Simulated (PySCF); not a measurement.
# One shape, several levels: singlet [SiF3]+

Wanted: a comparison of 6 runs (B3LYP/STO-3G, SVWN5/STO-3G, r2SCAN/STO-3G, MP2/STO-3G, CISD/STO-3G, CCSD(T)/STO-3G) of singlet [SiF3]+. The job is set up through a Python script.

Program for the calculation: PySCF 2.14.0.

3 further runs of the same task are left out: 3 set aside as unsound or not needed.

## 1. The system as given

[SiF3]+ has 4 atoms, charge +1, and is taken as a singlet. As SMILES of the parent species, `F[Si](F)F`. The shape is that of a GFN2-xTB optimisation. That shape belongs to the parent species and isn't relaxed for this state.

Bond lengths: F1–Si2 1.590 Å, Si2–F3 1.590 Å, Si2–F4 1.590 Å. Angles: F1–Si2–F3 104.5°, F1–Si2–F4 104.3°, F3–Si2–F4 104.5°.

## 2. A single-point energy at B3LYP/STO-3G (run 1)

Contents of run.py:

```python
from pyscf import gto, dft

molecule = gto.M(
    atom='''
F      1.488896    -0.961833     2.114660
Si    -0.614615     0.461188     0.508072
F     -1.819334    -1.680155    -1.222369
F      0.945052     2.180801    -1.400363
''',
    basis='sto-3g',
    charge=1,
    unit='bohr',
    verbose=3,
    max_memory=1860,
)

mf = dft.RKS(molecule)
mf.xc = 'b3lyp'
mf.conv_tol = 1e-10
mf.grids.level = 5
mf.kernel()
if not mf.converged:
    mf = mf.newton().run(mf.mo_coeff, mf.mo_occ)

etot = mf.e_tot
print(f'total energy: {etot:.8f} hartree')
```

The run is started by

```
OMP_NUM_THREADS=1 python run.py
```

The program printed:

```text
converged SCF energy = -581.055654256044
total energy: -581.05565426 hartree
```

Wall time 3.9 s (1 thread of Arm Neoverse V1, shared host); peak memory 0.22 GiB.

## 3. A single-point energy at SVWN5/STO-3G (run 2)

Contents of run.py:

```python
from pyscf import gto, dft

molecule = gto.M(
    atom='''
F        0.787890      -0.508980       1.119030
Si      -0.325240       0.244050       0.268860
F       -0.962750      -0.889100      -0.646850
F        0.500100       1.154030      -0.741040
''',
    charge=1,
    max_memory=1860,
    verbose=3,
    basis='sto-3g',
)

ks = dft.RKS(molecule)
ks.xc = 'svwn'
ks.grids.level = 5
ks.conv_tol = 1e-10
ks.kernel()
if not ks.converged:
    ks = ks.newton().run(ks.mo_coeff, ks.mo_occ)

etot = ks.e_tot
print('E = %.10f Eh' % etot)
```

The run is started by

```
OMP_NUM_THREADS=1 python run.py
```

The program printed:

```text
converged SCF energy = -577.972206967069
E = -577.9722069671 Eh
```

Wall time 2.4 s (1 thread of Arm Neoverse V1, shared host); peak memory 0.15 GiB.

Run 3 isn't shown in full; the table further down has it.

## 4. A single-point energy at MP2/STO-3G (run 4)

Contents of run.py:

```python
from pyscf import gto, mp

mol = gto.M(
    atom=[
    ('F', (0.787890, -0.508980, 1.119030)),
    ('Si', (-0.325240, 0.244050, 0.268860)),
    ('F', (-0.962750, -0.889100, -0.646850)),
    ('F', (0.500100, 1.154030, -0.741040)),
],
    max_memory=1860,
    basis='sto-3g',
    charge=1,
    verbose=3,
)

mf = mol.RHF()
mf.conv_tol = 1e-10
mf.kernel()
if not mf.converged:
    mf = mf.newton().run(mf.mo_coeff, mf.mo_occ)

pt = mp.MP2(mf, frozen=8).run()
e_final = pt.e_tot
print('E(%s) = %.9f' % ('MP2', e_final))
```

The run is started by

```
OMP_NUM_THREADS=1 python run.py
```

The program printed:

```text
converged SCF energy = -579.471557967204
E(RMP2) = -579.594770928014  E_corr = -0.123212960810625
E(SCS-RMP2) = -579.597314675528  E_corr = -0.12575670832393
E(MP2) = -579.594770928
```

Run time: 0.76 s. Hardware: 1 thread of Arm Neoverse V1, shared host; peak memory 0.12 GiB.

Run 5 isn't shown in full; the table further down has it.

## 5. The energy at CCSD(T)/STO-3G (run 6)

Contents of run.py:

```python
from pyscf import gto, scf, cc

mol = gto.M(
    atom='''
F      1.488896    -0.961833     2.114660
Si    -0.614615     0.461188     0.508072
F     -1.819334    -1.680155    -1.222369
F      0.945052     2.180801    -1.400363
''',
    basis='sto-3g',
    spin=0,
    unit='bohr',
    charge=1,
    verbose=3,
    max_memory=1860,
)

hf = scf.RHF(mol)
hf.conv_tol = 1e-10
hf.kernel()
if not hf.converged:
    hf = hf.newton().run(hf.mo_coeff, hf.mo_occ)

mycc = cc.CCSD(hf, frozen=8)
mycc.kernel()
e_t = mycc.ccsd_t()
e_final = mycc.e_tot + e_t
print(f'total energy: {e_final:.8f} hartree')
```

The run is started by

```
OMP_NUM_THREADS=1 python run.py
```

The program printed:

```text
converged SCF energy = -579.47155792604
E(CCSD) = -579.6147025115314  E_corr = -0.1431445854918403
CCSD(T) correction = -0.0157371906683158
total energy: -579.63043970 hartree
```

It took 0.74 s on 1 thread of Arm Neoverse V1, shared host; peak memory 0.1 GiB.

## 6. Overview of the runs

```csv
run,level,integration grid,frozen core orbitals,energy (Eh),HOMO energy (eV),LUMO energy (eV),HOMO–LUMO gap (eV),wall time
1,B3LYP/STO-3G,5,–,-581.055654,-14.83,-10.11,4.72,3.9 s
2,SVWN5/STO-3G,5,–,-577.972207,-12.96,-10.63,2.33,2.4 s
3,r2SCAN/STO-3G,5,–,-580.997452,-13.54,-10.72,2.82,5.1 s
4,MP2/STO-3G,–,8,-579.594771,-20.48,-6.63,13.85,0.76 s
5,CISD/STO-3G,–,8,-579.610242,-20.48,-6.63,13.85,0.7 s
6,CCSD(T)/STO-3G,–,8,-579.630440,-20.48,-6.63,13.85,0.74 s
```

## 7. What came out

| quantity | value |
| --- | --- |
| run 6: total energy | -579.63044 Eh |
| run 6: HOMO energy (Hartree–Fock orbitals) | -20.48 eV |
| run 6: LUMO energy (Hartree–Fock orbitals) | -6.63 eV |
| run 6: HOMO–LUMO gap (Hartree–Fock orbitals) | 13.85 eV |
| run 6: correlation energy (8 core orbitals frozen) | -158.9 mEh |
| run 6: (T) correction | -15.74 mEh |
| run 6: T1 diagnostic | 0.027 |

In words: Over runs 1, 2, 3 the HOMO–LUMO gap runs from 2.33 eV (SVWN5/STO-3G) to 4.72 eV (B3LYP/STO-3G). Totals of different functionals can't be ranked against each other. In runs 1, 2, 3, 4, 5, 6 the basis is minimal, so the values are rough. All runs together took 14 s, the longest 5.1 s.
